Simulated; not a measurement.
# GaP (oS8 Cmcm): the structure under pressure, part 2 of 3

Aim: for GaP (oS8 Cmcm), follow the structure under pressure.

DFT PBEsol, scalar-relativistic, plane waves, PAW. The steps go on from the part before.

## (3) Cell and atoms relaxed at 42.7 GPa

It takes the final geometry of step 2.

Contents of input.yaml:

```yaml
crystal:
  lattice:
    - [2.3577595725, -2.4624370653, 0.0]
    - [2.3577595725, 2.4624370653, 0.0]
    - [0.0, 0.0, 4.5285734403]
  atoms:
    - { symbol: Ga, position: [0.3412390609, 0.6587609391, 0.25] }
    - { symbol: Ga, position: [0.6587609391, 0.3412390609, 0.75] }
    - { symbol: P, position: [0.8336910607, 0.1663089393, 0.25] }
    - { symbol: P, position: [0.1663089393, 0.8336910607, 0.75] }
scf:
  occupations: { method: gaussian, width: 0.1 }
output:
  forces: true
  stress: true
  eigenvalues: true
hamiltonian:
  xc: pbesol
basis:
  ecutwfc: 500
kpoints:
  mp_grid: { grid: [14, 14, 12] }
relax:
  f_tol: 0.005
  max_steps: 60
  cell: { stress_tol: 0.05, p_target: 42.7 }
```

Launch:

```bash
dft run input.yaml --threads 4 --pin off --max-ram 10240MiB --backend cpu --events-out ev --progress --plain --runs-dir out
```

Log:

```text
Warning: RAYON_NUM_THREADS=4 ignored (pool sized by the plan → 4); use --threads N
Engine: dft, x86_64-unknown-linux-gnu
Pseudopotentials: kind: paw
Pseudopotential: Ga, paw, valence charge 13, recommended cutoff 420 eV (normal), Ga.paw
Pseudopotential: P, paw, valence charge 5, recommended cutoff 420 eV (normal), P.paw
Functional definition: PBEsol
  exchange = pbesol_x
  correlation = pbesol_c
Crystal: 4 atoms, lattice volume = 52.584 Å³
Basis set: ecut = 500 eV, 1341 PW (Γ), exchange–correlation on 50×50×72 points (8 copies of the dense FFT grid, shifted against one another)
Bands: 22, of which v1, the nominal top of the filled ones, is band 18 counted from 1 (17 counted from 0)
Symmetry: 8 space group operations
Space group: Cmcm (ITA 63), of the structure as read, at distance tolerance 3.7e-5 Å
k-points: 399 of 2352
Non-local potential: Ga, projectors of the file, l = 0: 2, l = 1: 2, l = 2: 3, l = 3: 1
Non-local potential: P, projectors of the file, l = 0: 2, l = 1: 2, l = 2: 2
PAW form: soft (Blöchl's): semilocal exchange-correlation on the pseudo side does not see the compensation charge
PAW frozen core: Ga, regenerated for the run's functional, and the local potential with it (the file was generated under x = pbe(κ = 0.804, μ = 0.2195149727645171), c = pbe(β = 0.06672455060314922))
PAW frozen core: P, regenerated for the run's functional, and the local potential with it (the file was generated under x = pbe(κ = 0.804, μ = 0.2195149727645171), c = pbe(β = 0.06672455060314922))
PAW one-centre angular grid: Ga, 590 points (default); XC on 64 Gauss nodes
PAW one-centre angular grid: P, 110 points (default); XC on 64 Gauss nodes
Initial density: superposition of atomic densities (neutral atoms: chi_scale 0, normalization atom), corrected by the library's trained network
Initial wavefunctions: pseudopotential atomic-orbital guess
Functional: x = pbesol(κ = 0.804, μ = 0.12345679012345678), c = pbesol(β = 0.046)
SCF iter   1: F=—  HF=-8965.663610 eV  |F-HF|=—  |Δ(HF+E_count)|=         —  Δρ=6.54e-3  dr2=1.92e-2  ethr=1.77e-3  ⟨swp⟩=5.4  Hψ=39862  notcnv=0
preconditioner: auto → Kerker (q_TF=auto, 2.561 Å⁻¹)  [metal: Δε(μ)=0.008 eV  Ē_g=14.416 eV  σ=0.100 eV  W_gap=0.04  n_scr=16 (ndim 8)  ℏωp=30.7 eV  f_vac=0.000  D(μ)=1.12/eV (n_scr^D=6)]
SCF iter   2: F=—  HF=-8965.658538 eV  |F-HF|=—  |Δ(HF+E_count)|=   5.07e-3  Δρ=3.19e-3  dr2=6.46e-3  ethr=5.33e-5  ⟨swp⟩=2.1  Hψ=18389  notcnv=0
SCF iter   3: F=—  HF=-8965.656855 eV  |F-HF|=—  |Δ(HF+E_count)|=   1.68e-3  Δρ=1.21e-3  dr2=5.20e-4  ethr=1.80e-5  ⟨swp⟩=3.0  Hψ=16052  notcnv=0
SCF iter   4: F=—  HF=-8965.656402 eV  |F-HF|=—  |Δ(HF+E_count)|=   4.53e-4  Δρ=3.51e-4  dr2=3.52e-5  ethr=1.45e-6  ⟨swp⟩=2.1  Hψ=15640  notcnv=0
SCF iter   5: F=—  HF=-8965.656395 eV  |F-HF|=—  |Δ(HF+E_count)|=   6.75e-6  Δρ=5.23e-5  dr2=1.20e-6  ethr=9.77e-8  ⟨swp⟩=2.5  Hψ=16065  notcnv=0
SCF iter   6: F=-8965.656394 eV  HF=-8965.656395 eV  |F-HF|=3.58e-8  |Δ(HF+E_count)|=   2.72e-7  Δρ=1.29e-5  dr2=7.97e-8  ethr=2.78e-10  ⟨swp⟩=3.5  Hψ=42248  notcnv=0
SCF 1 converged in 6 iterations: F = -8965.656394 eV  dr2 = 7.97e-8
relax step   1: F+E_penalty+E_count = -8965.65639447 eV  Δ(F+E_penalty+E_count) = +0.000e0 eV  max|allowed force component| = 3.325e-3 eV/Å  Δτ_max = 0.0000 Å  P = +30.693 GPa  Ω = 52.584 Å³  (6 SCF iters, dr2 threshold 1.00e-7 eV, accepted)
Crystal: 4 atoms, lattice volume = 49.709 Å³
Basis set: ecut = 500 eV, 1241 PW (Γ), exchange–correlation on 50×50×72 points (8 copies of the dense FFT grid, shifted against one another)
Initial density: handed on by an earlier stage of this run
Initial wavefunctions: those handed on with the density
iter 1 solved again at ethr=1.13e-5 eV; its pass at ethr=3.10e-3 eV (dr2=4.05e-3 eV) is discarded
SCF iter   1: F=—  HF=-8964.996369 eV  |F-HF|=—  |Δ(HF+E_count)|=         —  Δρ=3.71e-3  dr2=4.17e-3  ethr=1.13e-5  ⟨swp⟩=1.5  Hψ=49875  notcnv=0
preconditioner: auto → Kerker (q_TF=auto, 2.585 Å⁻¹)  [metal: Δε(μ)=0.004 eV  Ē_g=14.650 eV  σ=0.100 eV  W_gap=0.02  n_scr=14 (ndim 8)  ℏωp=31.6 eV  f_vac=0.000  D(μ)=1.15/eV (n_scr^D=6)]
SCF iter   2: F=—  HF=-8964.995694 eV  |F-HF|=—  |Δ(HF+E_count)|=   6.74e-4  Δρ=2.09e-3  dr2=1.31e-3  ethr=1.13e-5  ⟨swp⟩=1.0  Hψ=8778  notcnv=0
SCF iter   3: F=—  HF=-8964.995413 eV  |F-HF|=—  |Δ(HF+E_count)|=   2.81e-4  Δρ=4.02e-4  dr2=5.39e-5  ethr=3.63e-6  ⟨swp⟩=2.1  Hψ=15591  notcnv=0
SCF iter   4: F=—  HF=-8964.995356 eV  |F-HF|=—  |Δ(HF+E_count)|=   5.67e-5  Δρ=1.94e-4  dr2=7.89e-6  ethr=1.50e-7  ⟨swp⟩=2.0  Hψ=15974  notcnv=0
SCF iter   5: F=—  HF=-8964.995363 eV  |F-HF|=—  |Δ(HF+E_count)|=   6.41e-6  Δρ=4.31e-5  dr2=5.37e-7  ethr=2.19e-8  ⟨swp⟩=2.0  Hψ=15026  notcnv=0
SCF iter   6: F=-8964.995363 eV  HF=-8964.995363 eV  |F-HF|=3.34e-9  |Δ(HF+E_count)|=   1.05e-7  Δρ=7.55e-6  dr2=2.19e-8  ethr=1.11e-9  ⟨swp⟩=4.1  Hψ=29574  notcnv=0
SCF 2 converged in 6 iterations: F = -8964.995363 eV  dr2 = 2.19e-8
relax step   2: F+E_penalty+E_count = -8964.99536259 eV  Δ(F+E_penalty+E_count) = +6.610e-1 eV  max|allowed force component| = 1.410e-1 eV/Å  Δτ_max = 0.0251 Å  P = +43.915 GPa  Ω = 49.709 Å³  energy of the carried Pulay correction = +3.637e-4 eV  (6 SCF iters, dr2 threshold 4.00e-7 eV, accepted)
Crystal: 4 atoms, lattice volume = 49.847 Å³
Basis set: ecut = 500 eV, 1249 PW (Γ), exchange–correlation on 50×50×72 points (8 copies of the dense FFT grid, shifted against one another)
iter 1 solved again at ethr=4.96e-7 eV; its pass at ethr=3.10e-3 eV (dr2=1.79e-4 eV) is discarded
SCF iter   1: F=—  HF=-8965.035264 eV  |F-HF|=—  |Δ(HF+E_count)|=         —  Δρ=7.51e-4  dr2=1.92e-4  ethr=4.96e-7  ⟨swp⟩=2.3  Hψ=47952  notcnv=0
preconditioner: auto → Kerker (q_TF=auto, 2.584 Å⁻¹)  [metal: Δε(μ)=0.006 eV  Ē_g=14.671 eV  σ=0.100 eV  W_gap=0.04  n_scr=14 (ndim 8)  ℏωp=31.6 eV  f_vac=0.000  D(μ)=1.16/eV (n_scr^D=6)]
SCF iter   2: F=—  HF=-8965.035224 eV  |F-HF|=—  |Δ(HF+E_count)|=   4.01e-5  Δρ=4.31e-4  dr2=6.55e-5  ethr=4.96e-7  ⟨swp⟩=1.0  Hψ=8778  notcnv=0
SCF iter   3: F=—  HF=-8965.035209 eV  |F-HF|=—  |Δ(HF+E_count)|=   1.52e-5  Δρ=7.92e-5  dr2=2.09e-6  ethr=1.82e-7  ⟨swp⟩=3.0  Hψ=16190  notcnv=0
SCF iter   4: F=—  HF=-8965.035207 eV  |F-HF|=—  |Δ(HF+E_count)|=   1.94e-6  Δρ=3.45e-5  dr2=4.00e-7  ethr=1.11e-9  ⟨swp⟩=6.9  Hψ=48711  notcnv=0
SCF iter   5: F=-8965.035207 eV  HF=-8965.035207 eV  |F-HF|=1.18e-8  |Δ(HF+E_count)|=   5.79e-8  Δρ=8.98e-6  dr2=2.95e-8  ethr=1.11e-9  ⟨swp⟩=4.5  Hψ=34756  notcnv=0
SCF 3 converged in 5 iterations: F = -8965.035207 eV  dr2 = 2.95e-8
relax step   3: F+E_penalty+E_count = -8965.03520694 eV  Δ(F+E_penalty+E_count) = -3.984e-2 eV  max|allowed force component| = 1.085e-1 eV/Å  Δτ_max = 0.0082 Å  P = +42.958 GPa  Ω = 49.847 Å³  energy of the carried Pulay correction = +3.459e-4 eV  (5 SCF iters, dr2 threshold 4.00e-7 eV, accepted)
Crystal: 4 atoms, lattice volume = 49.641 Å³
iter 1 solved again at ethr=1.29e-5 eV; its pass at ethr=3.10e-3 eV (dr2=4.66e-3 eV) is discarded
SCF iter   1: F=—  HF=-8964.988817 eV  |F-HF|=—  |Δ(HF+E_count)|=         —  Δρ=4.28e-3  dr2=4.90e-3  ethr=1.29e-5  ⟨swp⟩=1.8  Hψ=47921  notcnv=0
preconditioner: auto → Kerker (q_TF=auto, 2.586 Å⁻¹)  [metal: Δε(μ)=0.008 eV  Ē_g=14.674 eV  σ=0.100 eV  W_gap=0.04  n_scr=14 (ndim 8)  ℏωp=31.6 eV  f_vac=0.000  D(μ)=1.20/eV (n_scr^D=6)]
SCF iter   2: F=—  HF=-8964.988113 eV  |F-HF|=—  |Δ(HF+E_count)|=   7.04e-4  Δρ=2.48e-3  dr2=1.79e-3  ethr=1.29e-5  ⟨swp⟩=1.0  Hψ=8778  notcnv=0
SCF iter   3: F=—  HF=-8964.987760 eV  |F-HF|=—  |Δ(HF+E_count)|=   3.53e-4  Δρ=3.59e-4  dr2=3.54e-5  ethr=4.97e-6  ⟨swp⟩=3.0  Hψ=16371  notcnv=0
SCF iter   4: F=—  HF=-8964.987730 eV  |F-HF|=—  |Δ(HF+E_count)|=   3.02e-5  Δρ=1.67e-4  dr2=8.35e-6  ethr=9.83e-8  ⟨swp⟩=2.0  Hψ=15952  notcnv=0
SCF iter   5: F=—  HF=-8964.987728 eV  |F-HF|=—  |Δ(HF+E_count)|=   2.42e-6  Δρ=4.66e-5  dr2=7.65e-7  ethr=2.32e-8  ⟨swp⟩=2.1  Hψ=13458  notcnv=0
SCF iter   6: F=-8964.987728 eV  HF=-8964.987728 eV  |F-HF|=2.60e-9  |Δ(HF+E_count)|=   8.23e-8  Δρ=7.32e-6  dr2=2.06e-8  ethr=1.11e-9  ⟨swp⟩=5.2  Hψ=40349  notcnv=0
SCF 4 converged in 6 iterations: F = -8964.987728 eV  dr2 = 2.06e-8
relax step   4: F+E_penalty+E_count = -8964.98772758 eV  Δ(F+E_penalty+E_count) = +4.748e-2 eV  max|allowed force component| = 2.170e-2 eV/Å  Δτ_max = 0.0494 Å  P = +42.833 GPa  Ω = 49.641 Å³  energy of the carried Pulay correction = +3.728e-4 eV  (6 SCF iters, dr2 threshold 4.00e-7 eV, accepted)
Crystal: 4 atoms, lattice volume = 49.585 Å³
Basis set: ecut = 500 eV, 1233 PW (Γ), exchange–correlation on 50×50×72 points (8 copies of the dense FFT grid, shifted against one another)
iter 1 solved again at ethr=1.97e-6 eV; its pass at ethr=3.10e-3 eV (dr2=7.08e-4 eV) is discarded
SCF iter   1: F=—  HF=-8964.974217 eV  |F-HF|=—  |Δ(HF+E_count)|=         —  Δρ=1.62e-3  dr2=7.44e-4  ethr=1.97e-6  ⟨swp⟩=2.2  Hψ=48904  notcnv=0
preconditioner: auto → Kerker (q_TF=auto, 2.587 Å⁻¹)  [metal: Δε(μ)=0.004 eV  Ē_g=14.667 eV  σ=0.100 eV  W_gap=0.02  n_scr=14 (ndim 8)  ℏωp=31.6 eV  f_vac=0.000  D(μ)=1.25/eV (n_scr^D=6)]
SCF iter   2: F=—  HF=-8964.974101 eV  |F-HF|=—  |Δ(HF+E_count)|=   1.16e-4  Δρ=9.28e-4  dr2=2.58e-4  ethr=1.97e-6  ⟨swp⟩=1.0  Hψ=8778  notcnv=0
SCF iter   3: F=—  HF=-8964.974055 eV  |F-HF|=—  |Δ(HF+E_count)|=   4.63e-5  Δρ=1.45e-4  dr2=6.48e-6  ethr=7.17e-7  ⟨swp⟩=3.0  Hψ=16461  notcnv=0
SCF iter   4: F=—  HF=-8964.974051 eV  |F-HF|=—  |Δ(HF+E_count)|=   4.14e-6  Δρ=6.25e-5  dr2=1.21e-6  ethr=1.80e-8  ⟨swp⟩=2.0  Hψ=15956  notcnv=0
SCF iter   5: F=-8964.974050 eV  HF=-8964.974050 eV  |F-HF|=6.50e-8  |Δ(HF+E_count)|=   4.90e-7  Δρ=1.88e-5  dr2=1.17e-7  ethr=1.11e-9  ⟨swp⟩=5.6  Hψ=41559  notcnv=0
SCF 5 converged in 5 iterations: F = -8964.974050 eV  dr2 = 1.17e-7
relax step   5: F+E_penalty+E_count = -8964.97405031 eV  Δ(F+E_penalty+E_count) = +1.368e-2 eV  max|allowed force component| = 6.342e-3 eV/Å  Δτ_max = 0.0185 Å  P = +42.611 GPa  Ω = 49.585 Å³  energy of the carried Pulay correction = +3.795e-4 eV  (5 SCF iters, dr2 threshold 4.00e-7 eV, accepted)
Crystal: 4 atoms, lattice volume = 49.503 Å³
Basis set: ecut = 500 eV, 1231 PW (Γ), exchange–correlation on 50×50×72 points (8 copies of the dense FFT grid, shifted against one another)
iter 1 solved again at ethr=4.44e-7 eV; its pass at ethr=3.10e-3 eV (dr2=1.60e-4 eV) is discarded
SCF iter   1: F=—  HF=-8964.952397 eV  |F-HF|=—  |Δ(HF+E_count)|=         —  Δρ=7.31e-4  dr2=1.96e-4  ethr=4.44e-7  ⟨swp⟩=2.8  Hψ=49542  notcnv=0
preconditioner: auto → Kerker (q_TF=auto, 2.587 Å⁻¹)  [metal: Δε(μ)=0.005 eV  Ē_g=14.668 eV  σ=0.100 eV  W_gap=0.03  n_scr=16 (ndim 8)  ℏωp=31.7 eV  f_vac=0.000  D(μ)=1.27/eV (n_scr^D=6)]
SCF iter   2: F=—  HF=-8964.952363 eV  |F-HF|=—  |Δ(HF+E_count)|=   3.39e-5  Δρ=4.34e-4  dr2=7.32e-5  ethr=4.44e-7  ⟨swp⟩=1.0  Hψ=8778  notcnv=0
SCF iter   3: F=—  HF=-8964.952341 eV  |F-HF|=—  |Δ(HF+E_count)|=   2.24e-5  Δρ=4.31e-5  dr2=6.25e-7  ethr=2.03e-7  ⟨swp⟩=2.0  Hψ=12059  notcnv=0
SCF iter   4: F=—  HF=-8964.952341 eV  |F-HF|=—  |Δ(HF+E_count)|=   1.07e-7  Δρ=2.57e-5  dr2=1.71e-7  ethr=5.78e-10  ⟨swp⟩=6.9  Hψ=49469  notcnv=0
SCF iter   5: F=-8964.952340 eV  HF=-8964.952340 eV  |F-HF|=4.07e-10  |Δ(HF+E_count)|=   2.37e-7  Δρ=6.02e-6  dr2=1.11e-8  ethr=4.76e-10  ⟨swp⟩=5.9  Hψ=42231  notcnv=0
SCF 6 converged in 5 iterations: F = -8964.952340 eV  dr2 = 1.11e-8
relax step   6: F+E_penalty+E_count = -8964.95234047 eV  Δ(F+E_penalty+E_count) = +2.171e-2 eV  max|allowed force component| = 1.471e-2 eV/Å  Δτ_max = 0.0058 Å  P = +42.841 GPa  Ω = 49.503 Å³  energy of the carried Pulay correction = +3.898e-4 eV  (5 SCF iters, dr2 threshold 2.08e-7 eV, accepted)
Crystal: 4 atoms, lattice volume = 49.511 Å³
iter 1 solved again at ethr=1.75e-7 eV; its pass at ethr=3.10e-3 eV (dr2=6.30e-5 eV) is discarded
SCF iter   1: F=—  HF=-8964.954647 eV  |F-HF|=—  |Δ(HF+E_count)|=         —  Δρ=4.62e-4  dr2=7.30e-5  ethr=1.75e-7  ⟨swp⟩=2.4  Hψ=47926  notcnv=0
preconditioner: auto → Kerker (q_TF=auto, 2.587 Å⁻¹)  [metal: Δε(μ)=0.013 eV  Ē_g=14.665 eV  σ=0.100 eV  W_gap=0.07  n_scr=16 (ndim 8)  ℏωp=31.7 eV  f_vac=0.000  D(μ)=1.24/eV (n_scr^D=6)]
SCF iter   2: F=—  HF=-8964.954637 eV  |F-HF|=—  |Δ(HF+E_count)|=   9.39e-6  Δρ=2.72e-4  dr2=2.71e-5  ethr=1.75e-7  ⟨swp⟩=1.0  Hψ=8787  notcnv=0
SCF iter   3: F=—  HF=-8964.954629 eV  |F-HF|=—  |Δ(HF+E_count)|=   7.89e-6  Δρ=3.42e-5  dr2=3.30e-7  ethr=1.11e-9  ⟨swp⟩=4.9  Hψ=49983  notcnv=0
SCF iter   4: F=-8964.954629 eV  HF=-8964.954629 eV  |F-HF|=8.81e-8  |Δ(HF+E_count)|=   2.13e-7  Δρ=1.76e-5  dr2=9.37e-8  ethr=9.16e-10  ⟨swp⟩=5.7  Hψ=41151  notcnv=0
SCF 7 converged in 4 iterations: F = -8964.954629 eV  dr2 = 9.37e-8
relax step   7: F+E_penalty+E_count = -8964.95462916 eV  Δ(F+E_penalty+E_count) = -2.289e-3 eV  max|allowed force component| = 4.315e-3 eV/Å  Δτ_max = 0.0043 Å  P = +42.729 GPa  Ω = 49.511 Å³  energy of the carried Pulay correction = +3.889e-4 eV  (4 SCF iters, dr2 threshold 4.00e-7 eV, accepted)
Crystal: 4 atoms, lattice volume = 49.520 Å³
iter 1 solved again at ethr=5.58e-9 eV; its pass at ethr=3.10e-3 eV (dr2=2.01e-6 eV) is discarded
SCF iter   1: F=—  HF=-8964.956879 eV  |F-HF|=—  |Δ(HF+E_count)|=         —  Δρ=9.75e-5  dr2=2.07e-6  ethr=5.58e-9  ⟨swp⟩=2.2  Hψ=46970  notcnv=0
preconditioner: auto → Kerker (q_TF=auto, 2.587 Å⁻¹)  [metal: Δε(μ)=0.002 eV  Ē_g=14.663 eV  σ=0.100 eV  W_gap=0.01  n_scr=16 (ndim 8)  ℏωp=31.7 eV  f_vac=0.000  D(μ)=1.24/eV (n_scr^D=6)]
SCF iter   2: F=—  HF=-8964.956883 eV  |F-HF|=—  |Δ(HF+E_count)|=   3.72e-6  Δρ=5.36e-5  dr2=6.73e-7  ethr=5.58e-9  ⟨swp⟩=1.1  Hψ=9569  notcnv=0
SCF iter   3: F=—  HF=-8964.956883 eV  |F-HF|=—  |Δ(HF+E_count)|=   7.02e-8  Δρ=1.22e-5  dr2=4.46e-8  ethr=1.87e-9  ⟨swp⟩=2.3  Hψ=15695  notcnv=0
SCF iter   4: F=-8964.956883 eV  HF=-8964.956883 eV  |F-HF|=1.42e-9  |Δ(HF+E_count)|=   4.77e-8  Δρ=4.40e-6  dr2=4.99e-9  ethr=6.27e-11  ⟨swp⟩=5.1  Hψ=38468  notcnv=0
SCF 8 converged in 4 iterations: F = -8964.956883 eV  dr2 = 4.99e-9
relax step   8: F+E_penalty+E_count = -8964.95688295 eV  Δ(F+E_penalty+E_count) = -2.254e-3 eV  max|allowed force component| = 9.590e-4 eV/Å  Δτ_max = 0.0009 Å  P = +42.697 GPa  Ω = 49.520 Å³  energy of the carried Pulay correction = +3.878e-4 eV  (4 SCF iters, dr2 threshold 2.26e-8 eV, accepted)
Initial wavefunctions: pseudopotential atomic-orbital guess (no wavefunctions were taken with the density)
iter 1 solved again at ethr=1.82e-8 eV; its pass at ethr=3.10e-3 eV (dr2=6.55e-6 eV) is discarded
SCF iter   1: F=—  HF=-8964.956565 eV  |F-HF|=—  |Δ(HF+E_count)|=         —  Δρ=4.29e-5  dr2=2.28e-7  ethr=1.82e-8  ⟨swp⟩=3.1  Hψ=66549  notcnv=0
SCF iter   2: F=—  HF=-8964.956570 eV  |F-HF|=—  |Δ(HF+E_count)|=   5.09e-6  Δρ=3.41e-5  dr2=2.17e-7  ethr=6.35e-10  ⟨swp⟩=2.0  Hψ=13137  notcnv=0
SCF iter   3: F=—  HF=-8964.956570 eV  |F-HF|=—  |Δ(HF+E_count)|=   2.06e-8  Δρ=5.25e-6  dr2=3.93e-9  ethr=6.03e-10  ⟨swp⟩=2.2  Hψ=14255  notcnv=0
SCF iter   4: F=—  HF=-8964.956570 eV  |F-HF|=—  |Δ(HF+E_count)|=   2.81e-8  Δρ=1.74e-6  dr2=8.81e-10  ethr=1.09e-11  ⟨swp⟩=2.0  Hψ=15987  notcnv=0
SCF iter   5: F=-8964.956570 eV  HF=-8964.956570 eV  |F-HF|=5.46e-12  |Δ(HF+E_count)|=   2.54e-9  Δρ=3.23e-7  dr2=3.10e-11  ethr=1.00e-12  ⟨swp⟩=3.0  Hψ=40807  notcnv=0
SCF 9 converged in 5 iterations: F = -8964.956570 eV  dr2 = 3.10e-11
relax step   9: F+E_penalty+E_count = -8964.95656990 eV  Δ(F+E_penalty+E_count) = +3.130e-4 eV  max|allowed force component| = 9.534e-4 eV/Å  Δτ_max = 0.0000 Å  P = +42.691 GPa  Ω = 49.520 Å³  stress off target by 1.23e-2 GPa  SCF on the basis re-selected at this cell (its energy is not comparable with the rows above)  (5 SCF iters)
basis re-selected at this cell: Δ(F+E_penalty+E_count) = +3.130e-4 eV, ΔP = -0.007 GPa vs the last step (what re-selecting the basis moved, of the pressure what is left beyond the Pulay correction that the steps carried, after the strain that the cell walked since its last selection, with what the two solves' SCF thresholds leave and, on support functions, any second-order correction that the steps lacked; it is no measure of the basis error at this ecutwfc). This SCF's stress stands 1.23e-2 GPa from its target on what of the cell is left free (relax.cell.stress_tol is 5.00e-2 GPa) and its largest allowed force component is 9.53e-4 eV/Å (relax.f_tol is 5.00e-3 eV/Å): within both
SCF converged after 5 iterations
Free energy (F): -8964.956570 eV
Harris-Foulkes:  -8964.956570 eV  (|F-HF|=5.46e-12)
Internal energy: -8964.950358 eV  (E = F + TS)
E sigma→0 (E₀):  -8964.953464 eV
Entropy (-TS):   -0.006211 eV (-1.553 meV/atom)
Fermi energy:    15.107675 eV
--- Per-component energies (eV) ---
  E_band       = 123.585936
  E_kinetic    = 393.824902
  E_local      = -3499.877572  (includes V_loc(G=0)·N_el)
  E_nonlocal   = 920.672873
  E_hartree    = 1696.701277
  E_xc         = -270.700975
  E_vxc        = -252.707455  (∫ρ·V_xc dr)
  E_paw        = -5004.088972  (= ΣΔE_a)
  E_vpaw       = -831.729611  (= ΣTr[D̂ρ^β])
  E_aug_tail   = -0.000082  (compensation charges beyond the density's cutoff)
  E_ewald      = -3203.299958
  E_core_change = 1.818148  (= ΣΔE_core)
  E_smearing   = -0.006211  (= −TS)
  E_closure    = 0.000000  (closes the sum)
  Σ components = -8964.956570   (vs F -8964.956570, Δ=0.00e0)
--- Forces (eV/Å), atoms counted from 1 ---
  atom   1  Ga     0.00000000    -0.00095338     0.00000000
  atom   2  Ga     0.00000000     0.00095338     0.00000000
  atom   3  P      0.00000000     0.00077757     0.00000000
  atom   4  P      0.00000000    -0.00077757     0.00000000
  max |Σ_I F_I| component: 0.00e0 eV/Å
--- Stress (GPa, compression-positive) ---
       42.687655       0.000000       0.000000
        0.000000      42.693802       0.000000
        0.000000       0.000000      42.690300
  P = ⅓ Tr σ = 42.6906 GPa (426.906 kbar)
--- Band table (eV; the first three rows and the last of 399) ---
  k-point 0: bands = ["-1.7614", "-0.8731", "-0.5957", "-0.5600", "-0.5132", "-0.4625", "-0.4452", "-0.3722", "-0.3677", "-0.3214", "-0.2790", "5.4212", "6.5627", "10.4511", "10.6818", "11.3078", "12.1733", "16.2869", "17.4186", "17.9863", "18.6273", "19.1699"]
  k-point 1: bands = ["-1.7124", "-0.8799", "-0.5815", "-0.5637", "-0.5174", "-0.4737", "-0.4428", "-0.3752", "-0.3610", "-0.3171", "-0.2708", "4.7064", "7.3303", "10.4891", "10.7585", "11.3366", "12.1808", "15.8645", "16.7996", "18.4102", "18.9620", "19.3214"]
  k-point 2: bands = ["-1.5691", "-0.8950", "-0.5699", "-0.5465", "-0.5279", "-0.4966", "-0.4345", "-0.3892", "-0.3380", "-0.3065", "-0.2551", "3.6902", "8.4718", "10.5998", "11.0169", "11.4204", "12.1984", "15.1073", "15.9023", "18.5083", "19.1273", "19.4212"]
  k-point 398: bands = ["-0.9333", "-0.9333", "-0.6482", "-0.6482", "-0.4237", "-0.4237", "-0.2763", "-0.2763", "-0.2693", "-0.2693", "4.9816", "4.9816", "6.7479", "6.7479", "8.2011", "8.2011", "8.2990", "8.2990", "18.4504", "18.4504", "21.7306", "21.7306"]
--- Relaxed structure (8 steps of the walk, 8 accepted, 1 SCFs on fresh bases) ---
  F+E_penalty+E_count = -8964.95656990 eV   max|allowed force component| = 9.534e-4 eV/Å   (the final SCF, on the basis selected at the relaxed cell)
  cell:  # Å, volume = 49.5196 Å³
    - [2.3159001171574927, -2.4346137414436284, 0.0]
    - [2.3159001171574927, 2.4346137414436284, 0.0]
    - [0.0, 0.0, 4.391345447621662]
  atoms:
    - { symbol: Ga, position: [0.35772656122169566, 0.6422734387783043, 0.25] }
    - { symbol: Ga, position: [0.6422734387783043, 0.35772656122169566, 0.75] }
    - { symbol: P, position: [0.8562019696438699, 0.14379803035613015, 0.25] }
    - { symbol: P, position: [0.14379803035613015, 0.8562019696438699, 0.75] }
```

Wall time 1.7 min (4 threads of Intel Xeon at 2.70GHz, shared host); peak memory 0.83 GiB.

Step by step:

```csv
step,E - E(step 1) (eV/cell),largest force component (eV/Å),pressure (GPa),volume (Å³)
1,0.0000,0.0033,30.69,52.58
2,0.6610,0.1410,43.92,49.71
3,0.6212,0.1085,42.96,49.85
4,0.6687,0.0217,42.83,49.64
5,0.6823,0.0063,42.61,49.59
6,0.7041,0.0147,42.84,49.50
7,0.7018,0.0043,42.73,49.51
8,0.6995,0.0010,42.70,49.52
9,0.6998,0.0010,42.69,49.52
```

Step 1 is the start. Step 9 repeats the geometry before it on a plane-wave basis chosen anew for that cell, so its energy need not be comparable with the rows above.

Lengths and angles in the start's conventional setting:

«Before» is this run's own start.

|  | before | after | change |
| --- | --- | --- | --- |
| a (Å) | 4.716 | 4.632 | -1.8 % |
| b (Å) | 4.925 | 4.869 | -1.1 % |
| c (Å) | 4.529 | 4.391 | -3.0 % |
| volume (Å³/atom) | 13.15 | 12.38 | -5.8 % |
| shortest distance (Å) | 2.358 | 2.316 | -1.8 % |
| space group (0.01 Å) | Cmcm | Cmcm | same |

The run keeps the 8 symmetry operations of the start, so it could not have lowered the symmetry.

[end of part 2 of 3]
